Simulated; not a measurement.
# HfTiO4: the cost of one run

Program: an electronic-structure code. Level of theory: DFT PBE, scalar-relativistic, plane waves, PAW. These are calculated values, not measurements.

1 further run of the same task is left out (it didn't finish).

## Step 1: Starting point

Symmetry: R-3m, No. 166, trigonal system. The conventional cell has a = 3.876 Å, b = 3.876 Å, c = 18.691 Å, α = 90.00°, β = 90.00°, γ = 120.00°. Hf (site symmetry -3m) has 12 O at 2.33 to 2.36 Å as nearest neighbours. Ti (site symmetry -3m) has 2 O at 2.45 Å as nearest neighbours. O (site symmetry 3m) has 1 O at 1.40 Å as nearest neighbours.

Structure file:

```
Hf Ti O
1.0
     1.93802    1.11891    6.23026
    -1.93802    1.11891    6.23026
     0.00000   -2.23783    6.23026
Hf Ti O
1 1 4
Direct
  0.00000 0.00000 0.00000
  0.50000 0.50000 0.50000
  0.36885 0.36885 0.36885
  0.63115 0.63115 0.63115
  0.29393 0.29393 0.29393
  0.70607 0.70607 0.70607
```

A structure generator made this guess: random cell by space group and Wyckoff sites (R-3m, No. 166). The dimensions are guesses.

## Step 2: Probe: one point on a coarse mesh

Input file input.yaml:

```yaml
crystal:
  lattice:
    - [1.93801507, 1.11891352, 6.23026155]
    - [-1.93801507, 1.11891352, 6.23026155]
    - [0.0, -2.23782705, 6.23026155]
  atoms:
    - { symbol: Hf, position: [0.0, 0.0, 0.0] }
    - { symbol: Ti, position: [0.5, 0.5, 0.5], spin: 1.0 }
    - { symbol: O, position: [0.36885231, 0.36885231, 0.36885231] }
    - { symbol: O, position: [0.63114769, 0.63114769, 0.63114769] }
    - { symbol: O, position: [0.29393364, 0.29393364, 0.29393364] }
    - { symbol: O, position: [0.70606636, 0.70606636, 0.70606636] }
basis:
  ecutwfc: 420
kpoints:
  mp_grid: { grid: [6, 6, 6] }
hamiltonian:
  xc: pbe
scf:
  occupations: { method: gaussian, width: 0.1 }
  lower_state_search: "off"
output:
  forces: true
  stress: true
  eigenvalues: true
  populations: true
magnetization:
  spin_polarized: true
```

Started as:

```sh
dft run input.yaml --threads 4 --pin off --max-ram 8192MiB --backend cpu --events-out ev --progress --plain --runs-dir out
```

Q: Estimate wall time and peak memory on 4 threads of Intel Xeon at 2.70GHz, shared host.

About 11 s, with a peak of 0.55 GiB.
